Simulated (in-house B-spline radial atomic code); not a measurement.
# Au⁹⁺: ionisation energy by several methods

Wanted: one ionisation energy, Au⁹⁺ to configuration [Xe] 4f14 5d1, up the ladder of functionals.

The numbers are computed with in-house B-spline radial atomic code version 1 (scalar-relativistic (X2C), several functionals, spin-polarised, exact exchange averaged over the configuration; spherical all-electron atom at the radial basis limit), except any that are marked as measured or tabulated.

**1. What is computed**

```
element       : gold (Z = 79)
charge        : +9
electrons     : 70
configuration : [Xe] 4f14 5d2
nucleus       : Fermi, rms radius 5.437 fm
```

The outer shells:

[Xe] 4f14 5d2
```
[Xe] core
4f [↑↓][↑↓][↑↓][↑↓][↑↓][↑↓][↑↓]
5d [↑ ][↑ ][  ][  ][  ]
```

Where spins are not typed, each open shell is filled with up spins first.

**2. PBE0**

Input settings:

```ini
Z = 79
electrons = 70.0
configuration = [Xe] 4f14 5d2
hamiltonian = x2c
method = pbe0
spin_polarised = True
nucleus = fermi
rms_radius = 5.4371
mass_number = 197
atomic_mass = 196.966570103
speed_of_light = 137.035999084
exact_exchange = averaged over the configuration
```

On the command line:

```console
python run_scf.py task.json out
```

task.json lists these runs, among others, and the program works through them in turn.

The program writes no log. Results of the run, from its result record (rounded, main fields):

```text
status: converged
scf [iteration, energy, orbital gradient]:
  - [1, -18980.148697, 0.869]
  - [2, -18985.7598183, 0.699]
  - [3, -18992.8962817, 0.0912]
  - [4, -18992.9630979, 0.0306]
  - [5, -18992.9719783, 0.00565]
  - [6, -18992.9723606, 0.000186]
  - [7, -18992.9723609, 5.43e-05]
  - [8, -18992.9723609, 3.3e-05]
  - [9, -18992.9723609, 7.95e-07]
  - [10, -18992.9723609, 7.36e-08]
energy [hartree]: {"total": -18992.9723609, "kinetic": 21832.4402415, "nuclear": -47475.7155422, "coulomb": 7014.4064962, "exact_exchange": -89.6421944824, "xc": -274.46136192}
orbitals [hartree, bohr; first row names the columns]:
  - ["name", "occ", "eps", "<r>", "<r^2>", "<1/r>", "r_max"]
  - ["1s up", 1.0, -2969.1758, 0.016023, 0.00036253, 106.39, 0.0094319]
  - ["1s down", 1.0, -2969.176, 0.016023, 0.00036253, 106.39, 0.0094319]
  - ["2s up", 1.0, -529.86938, 0.070257, 0.0059083, 24.996, 0.059983]
  - ["2s down", 1.0, -529.85823, 0.070257, 0.0059082, 24.996, 0.059982]
  - ["2p up", 3.0, -460.86942, 0.06361, 0.0049643, 20.3, 0.049151]
  - ["2p down", 3.0, -460.85938, 0.063609, 0.0049642, 20.3, 0.049151]
  - ["3s up", 1.0, -129.98368, 0.18319, 0.038528, 8.9716, 0.16973]
  - ["3s down", 1.0, -129.97971, 0.18319, 0.038526, 8.9717, 0.16973]
  - ["3p up", 3.0, -109.77365, 0.18415, 0.039442, 7.7335, 0.16861]
  - ["3p down", 3.0, -109.76908, 0.18415, 0.03944, 7.7336, 0.16861]
  - ["3d up", 5.0, -87.230773, 0.16762, 0.032909, 7.1547, 0.13752]
  - ["3d down", 5.0, -87.221787, 0.16762, 0.032911, 7.1545, 0.13753]
  - ["4s up", 1.0, -32.901167, 0.40685, 0.18698, 3.7348, 0.38317]
  - ["4s down", 1.0, -32.889439, 0.40688, 0.187, 3.734, 0.38321]
  - ["4p up", 3.0, -26.20104, 0.43201, 0.21228, 3.2654, 0.40214]
  - ["4p down", 3.0, -26.189544, 0.43201, 0.21226, 3.2649, 0.40219]
  - ["4d up", 5.0, -17.881137, 0.45771, 0.24208, 2.8962, 0.41059]
  - ["4d down", 5.0, -17.865799, 0.4576, 0.2419, 2.8962, 0.41069]
  - ["5s up", 1.0, -9.5190908, 0.90314, 0.91002, 1.5332, 0.84234]
  - ["5s down", 1.0, -9.4354737, 0.8999, 0.90384, 1.5414, 0.83984]
  - ["5p up", 3.0, -7.5854047, 1.0063, 1.1326, 1.3239, 0.93073]
  - ["5p down", 3.0, -7.4793647, 1.0035, 1.1271, 1.3299, 0.92751]
  - ["4f up", 7.0, -8.7279674, 0.49284, 0.29213, 2.4778, 0.3754]
  - ["4f down", 7.0, -8.7123665, 0.49152, 0.29018, 2.4818, 0.37535]
  - ["5d up", 2.0, -5.2181043, 1.2057, 1.6357, 1.0758, 1.0932]
sum_r [bohr^k]: {"-1": 624.3858, "1": 28.81867, "2": 20.69313}
radius_at_0.001 [bohr]: 2.442
radius_enclosing_fraction [bohr]: {"0.5": 0.3292, "0.9": 0.9162, "0.99": 1.578}
slater [hartree]:
  F0(5p up,5p up): 0.89226
  F2(5p up,5p up): 0.48649
  F0(5p up,5p down): 0.89349
  F2(5p up,5p down): 0.48679
  F0(5p up,5d up): 0.8064
  F2(5p up,5d up): 0.42321
  G1(5p up,5d up): 0.52016
  G3(5p up,5d up): 0.32882
  F0(5p down,5p down): 0.89474
  F2(5p down,5p down): 0.48709
  F0(5p down,5d up): 0.8072
  F2(5p down,5d up): 0.42286
  F0(5d up,5d up): 0.74519
  F2(5d up,5d up): 0.40193
  F4(5d up,5d up): 0.27416
ionisation_energy [hartree]: 5.46203935
```

It took 1.1 s on 1 thread, shared host.

The run also solves the next ion with the same method; the record keeps the difference, ionisation_energy. radius_at_0.001 is where the density falls to 0.001 electrons per bohr³.

Radial density 4πr²n(r) and radial functions P(r) = rR(r):

| r (bohr) | 4πr²n | 5p down | 5d up |
| --- | --- | --- | --- |
| 0.00163 | 30.79 | 0.0075 | 0.0000 |
| 0.00246 | 48.41 | 0.0140 | 0.0001 |
| 0.00373 | 71.75 | 0.0262 | 0.0004 |
| 0.00563 | 96.25 | 0.0485 | 0.0012 |
| 0.00852 | 112.5 | 0.0877 | 0.0034 |
| 0.0129 | 110.1 | 0.1509 | 0.0097 |
| 0.0195 | 97.15 | 0.2363 | 0.0266 |
| 0.0295 | 108.2 | 0.3134 | 0.0676 |
| 0.0446 | 143.8 | 0.2944 | 0.1520 |
| 0.0674 | 133.9 | 0.0651 | 0.2814 |
| 0.102 | 116.3 | -0.3211 | 0.3744 |
| 0.154 | 136.1 | -0.4035 | 0.2286 |
| 0.233 | 81.31 | 0.1967 | -0.2399 |
| 0.353 | 88.12 | 0.6528 | -0.5517 |
| 0.533 | 57.33 | -0.1132 | -0.0824 |
| 0.807 | 22.96 | -1.1138 | 0.7909 |
| 1.22 | 9.470 | -0.9389 | 1.0261 |
| 1.84 | 1.004 | -0.2688 | 0.5023 |
| 2.79 | 0.01528 | -0.0199 | 0.0800 |
| 4.22 | 1.342e-05 | -0.0002 | 0.0026 |

On the record's full grid the radial density has clear maxima near r = 0.011, 0.055, 0.15, 0.35 bohr.

X-ray form factor of the spherical density:

| sinθ/λ (1/Å) | f (electrons) |
| --- | --- |
| 0 | 70.000 |
| 0.1 | 68.514 |
| 0.2 | 64.491 |
| 0.3 | 58.965 |
| 0.4 | 53.030 |
| 0.6 | 42.476 |
| 0.8 | 34.498 |
| 1 | 28.422 |
| 1.4 | 20.301 |
| 1.8 | 16.095 |
| 2.5 | 12.155 |
| 4 | 6.491 |
| 6 | 4.271 |

**3. LC-ωPBE**

Changes to the settings of step 2:

```diff
@@ -4,3 +4,3 @@
 hamiltonian = x2c
-method = pbe0
+method = lc_wpbe
 spin_polarised = True
```

Results of the run:

```text
status: converged
scf [iteration, energy, orbital gradient]:
  - [1, -18980.3238796, 0.867]
  - [2, -18985.8543711, 0.71]
  - [3, -18992.9216136, 0.0882]
  - [4, -18992.9786802, 0.0311]
  - [5, -18992.9871891, 0.00556]
  - [6, -18992.9875182, 0.000274]
  - [7, -18992.9875189, 0.000178]
  - [8, -18992.9875193, 1.54e-05]
  - [9, -18992.9875193, 1.35e-06]
  - [10, -18992.9875193, 9.09e-08]
energy [hartree]: {"total": -18992.9875193, "kinetic": 21834.4341177, "nuclear": -47476.3991923, "coulomb": 7012.90378579, "exact_exchange": -15.2970222355, "xc": -348.629208294}
orbitals [hartree, bohr; first row names the columns]:
  - ["name", "occ", "eps", "<r>"]
  - ["1s up", 1.0, -2963.0454, 0.016023]
  - ["1s down", 1.0, -2963.0456, 0.016023]
  - ["2s up", 1.0, -527.54063, 0.070268]
  - ["2s down", 1.0, -527.53142, 0.070267]
  - ["2p up", 3.0, -458.89388, 0.063607]
  - ["2p down", 3.0, -458.88657, 0.063606]
  - ["3s up", 1.0, -128.96918, 0.18327]
  - ["3s down", 1.0, -128.96613, 0.18326]
  - ["3p up", 3.0, -108.93676, 0.18421]
  - ["3p down", 3.0, -108.93324, 0.1842]
  - ["3d up", 5.0, -86.611821, 0.1676]
  - ["3d down", 5.0, -86.605265, 0.16761]
  - ["4s up", 1.0, -32.50603, 0.40687]
  - ["4s down", 1.0, -32.497927, 0.4069]
  - ["4p up", 3.0, -25.891554, 0.43222]
  - ["4p down", 3.0, -25.884125, 0.43221]
  - ["4d up", 5.0, -17.703152, 0.4579]
  - ["4d down", 5.0, -17.694257, 0.45775]
  - ["5s up", 1.0, -9.5459175, 0.90249]
  - ["5s down", 1.0, -9.4787243, 0.89955]
  - ["5p up", 3.0, -7.6548082, 1.0063]
  - ["5p down", 3.0, -7.5654053, 1.0031]
  - ["4f up", 7.0, -8.712697, 0.49366]
  - ["4f down", 7.0, -8.6990196, 0.49235]
  - ["5d up", 2.0, -5.3219626, 1.205]
sum_r [bohr^k]: {"-1": 624.4069, "1": 28.82955, "2": 20.71079}
ionisation_energy [hartree]: 5.45980569
```

It took 2.1 s on 1 thread, shared host.

**4. BHandHLYP**

Changes to the settings of step 3:

```diff
@@ -4,3 +4,3 @@
 hamiltonian = x2c
-method = lc_wpbe
+method = bhandhlyp
 spin_polarised = True
```

Results of the run:

```text
status: converged
scf [iteration, energy, orbital gradient]:
  - [1, -18980.0998469, 0.868]
  - [2, -18986.7646509, 0.665]
  - [3, -18992.9492036, 0.0931]
  - [4, -18993.0316612, 0.031]
  - [5, -18993.0396953, 0.00503]
  - [6, -18993.0399842, 0.00142]
  - [7, -18993.0400074, 7.89e-05]
  - [8, -18993.0400074, 3.12e-05]
  - [9, -18993.0400074, 8.52e-07]
  - [10, -18993.0400074, 1.28e-07]
energy [hartree]: {"total": -18993.0400074, "kinetic": 21831.5969434, "nuclear": -47475.3361579, "coulomb": 7014.76234499, "exact_exchange": -179.308895043, "xc": -184.754242876}
orbitals [hartree, bohr; first row names the columns]:
  - ["name", "occ", "eps", "<r>"]
  - ["1s up", 1.0, -2975.7587, 0.016021]
  - ["1s down", 1.0, -2975.7589, 0.016021]
  - ["2s up", 1.0, -532.44497, 0.070242]
  - ["2s down", 1.0, -532.43179, 0.070241]
  - ["2p up", 3.0, -463.05979, 0.063612]
  - ["2p down", 3.0, -463.04701, 0.063611]
  - ["3s up", 1.0, -131.21904, 0.1831]
  - ["3s down", 1.0, -131.21436, 0.18309]
  - ["3p up", 3.0, -110.8218, 0.18409]
  - ["3p down", 3.0, -110.81634, 0.18409]
  - ["3d up", 5.0, -88.056705, 0.16763]
  - ["3d down", 5.0, -88.04526, 0.16764]
  - ["4s up", 1.0, -33.5114, 0.40681]
  - ["4s down", 1.0, -33.49619, 0.40686]
  - ["4p up", 3.0, -26.723143, 0.4318]
  - ["4p down", 3.0, -26.70792, 0.43183]
  - ["4d up", 5.0, -18.269166, 0.45759]
  - ["4d down", 5.0, -18.24787, 0.45754]
  - ["5s up", 1.0, -9.7058607, 0.90509]
  - ["5s down", 1.0, -9.6064207, 0.9018]
  - ["5p up", 3.0, -7.713328, 1.0076]
  - ["5p down", 3.0, -7.5832692, 1.0052]
  - ["4f up", 7.0, -8.9457144, 0.49203]
  - ["4f down", 7.0, -8.9284732, 0.49065]
  - ["5d up", 2.0, -5.2998318, 1.2084]
sum_r [bohr^k]: {"-1": 624.3736, "1": 28.82242, "2": 20.7136}
ionisation_energy [hartree]: 5.45818709
```

Wall time 0.74 s (1 thread, shared host).

**5. B3LYP**

Changes to the settings of step 4:

```diff
@@ -4,3 +4,3 @@
 hamiltonian = x2c
-method = bhandhlyp
+method = b3lyp
 spin_polarised = True
```

Results of the run:

```text
status: converged
scf [iteration, energy, orbital gradient]:
  - [1, -18980.704418, 0.876]
  - [2, -18985.995606, 0.711]
  - [3, -18993.4041301, 0.0901]
  - [4, -18993.4687014, 0.0305]
  - [5, -18993.4778469, 0.00599]
  - [6, -18993.4782923, 0.000262]
  - [7, -18993.4782932, 0.000197]
  - [8, -18993.4782937, 9.66e-06]
  - [9, -18993.4782937, 5.42e-07]
energy [hartree]: {"total": -18993.4782937, "kinetic": 21832.70297, "nuclear": -47475.5805083, "coulomb": 7014.01900554, "exact_exchange": -71.7087980906, "xc": -292.910962797}
orbitals [hartree, bohr; first row names the columns]:
  - ["name", "occ", "eps", "<r>"]
  - ["1s up", 1.0, -2967.9137, 0.016024]
  - ["1s down", 1.0, -2967.9138, 0.016024]
  - ["2s up", 1.0, -529.37425, 0.070262]
  - ["2s down", 1.0, -529.36358, 0.070262]
  - ["2p up", 3.0, -460.48812, 0.063607]
  - ["2p down", 3.0, -460.47863, 0.063606]
  - ["3s up", 1.0, -129.72978, 0.18323]
  - ["3s down", 1.0, -129.72577, 0.18323]
  - ["3p up", 3.0, -109.56965, 0.18418]
  - ["3p down", 3.0, -109.5651, 0.18417]
  - ["3d up", 5.0, -87.074705, 0.16761]
  - ["3d down", 5.0, -87.0662, 0.16762]
  - ["4s up", 1.0, -32.76321, 0.40688]
  - ["4s down", 1.0, -32.751859, 0.40691]
  - ["4p up", 3.0, -26.084475, 0.4321]
  - ["4p down", 3.0, -26.073321, 0.43209]
  - ["4d up", 5.0, -17.795987, 0.45778]
  - ["4d down", 5.0, -17.781477, 0.45766]
  - ["5s up", 1.0, -9.4776507, 0.90248]
  - ["5s down", 1.0, -9.4014783, 0.89963]
  - ["5p up", 3.0, -7.5544743, 1.0065]
  - ["5p down", 3.0, -7.4592983, 1.0041]
  - ["4f up", 7.0, -8.6803255, 0.493]
  - ["4f down", 7.0, -8.6650086, 0.49178]
  - ["5d up", 2.0, -5.1996279, 1.2081]
sum_r [bohr^k]: {"-1": 624.3823, "1": 28.82907, "2": 20.7207}
ionisation_energy [hartree]: 5.46296421
```

It took 0.84 s on 1 thread, shared host.

**6. TPSSh**

Changes to the settings of step 5:

```diff
@@ -4,3 +4,3 @@
 hamiltonian = x2c
-method = b3lyp
+method = tpssh
 spin_polarised = True
```

Results of the run:

```text
status: converged
scf [iteration, energy, orbital gradient]:
  - [1, -18992.5063697, 0.136]
  - [2, -18992.5122074, 0.00253]
  - [3, -18992.5122273, 0.000904]
  - [4, -18992.5122285, 0.000406]
  - [5, -18992.5122287, 5.13e-05]
  - [6, -18992.5122287, 2.63e-06]
  - [7, -18992.5122287, 1.63e-06]
  - [8, -18992.5122287, 2.21e-07]
energy [hartree]: {"total": -18992.5122287, "kinetic": 21831.6191792, "nuclear": -47473.5639818, "coulomb": 7013.12639885, "exact_exchange": -35.8531108149, "xc": -327.840714102}
orbitals [hartree, bohr; first row names the columns]:
  - ["name", "occ", "eps", "<r>"]
  - ["1s up", 1.0, -2966.9296, 0.01602]
  - ["1s down", 1.0, -2966.9299, 0.01602]
  - ["2s up", 1.0, -528.58675, 0.070248]
  - ["2s down", 1.0, -528.57752, 0.070247]
  - ["2p up", 3.0, -459.6971, 0.063601]
  - ["2p down", 3.0, -459.68912, 0.0636]
  - ["3s up", 1.0, -129.36179, 0.18316]
  - ["3s down", 1.0, -129.35923, 0.18316]
  - ["3p up", 3.0, -109.20989, 0.18414]
  - ["3p down", 3.0, -109.20645, 0.18413]
  - ["3d up", 5.0, -86.738889, 0.16763]
  - ["3d down", 5.0, -86.731264, 0.16763]
  - ["4s up", 1.0, -32.595692, 0.40688]
  - ["4s down", 1.0, -32.586221, 0.40694]
  - ["4p up", 3.0, -25.930343, 0.4321]
  - ["4p down", 3.0, -25.92177, 0.43214]
  - ["4d up", 5.0, -17.658694, 0.45784]
  - ["4d down", 5.0, -17.64749, 0.45775]
  - ["5s up", 1.0, -9.4154866, 0.90308]
  - ["5s down", 1.0, -9.3408549, 0.89964]
  - ["5p up", 3.0, -7.51406, 1.0062]
  - ["5p down", 3.0, -7.4208643, 1.0033]
  - ["4f up", 7.0, -8.5848796, 0.4935]
  - ["4f down", 7.0, -8.5698436, 0.49224]
  - ["5d up", 2.0, -5.1619241, 1.2044]
sum_r [bohr^k]: {"-1": 624.3554, "1": 28.82608, "2": 20.70008}
ionisation_energy [hartree]: 5.45748616
```

Run time: 0.9 s. Hardware: 1 thread, shared host.

Meta-GGA runs start from a PBE run whose iterations are not counted.

**7. The ladder**

| method | rung | total energy (hartree) | ΔSCF (eV) | −ε highest (eV) | ΔSCF less tabulated (eV) |
| --- | --- | --- | --- | --- | --- |
| PBE0 | global hybrid | -18992.9724 | 148.63 | 141.99 (5d up) | -0.37 |
| BHandHLYP | global hybrid | -18993.0400 | 148.52 | 144.22 (5d up) | -0.48 |
| B3LYP | global hybrid | -18993.4783 | 148.65 | 141.49 (5d up) | -0.35 |
| TPSSh | global hybrid | -18992.5122 | 148.51 | 140.46 (5d up) | -0.49 |
| LC-ωPBE | range-separated hybrid | -18992.9875 | 148.57 | 144.82 (5d up) | -0.43 |

**Reading.** Against the tabulated ionisation energy, 149 ± 2.2 eV (tabulated theoretical; NIST Atomic Spectra Database), the best here is B3LYP (-0.35 eV) and the worst TPSSh (-0.49 eV, or 0.33 %). The table's own uncertainty is as large as these misses, so the order means little. All methods miss on the same side by much the same amount, which points to something that they share. Relativistic terms that these runs lack can be as large as the gaps between close methods, so the nearest may be so by luck. Spin-orbit coupling is left out. Open shells are averaged (over orientations, and over spins where the run is restricted), while tables refer to the lowest levels.

What each method cost (CPU seconds, one thread, shared host; runs marked * also made radial tables):

| method | CPU time | miss (eV) |
| --- | --- | --- |
| BHandHLYP | 0.71 s | -0.48 |
| B3LYP | 0.83 s | -0.35 |
| TPSSh | 0.89 s | -0.49 |
| PBE0* | 1.1 s | -0.37 |
| LC-ωPBE | 2.1 s | -0.43 |
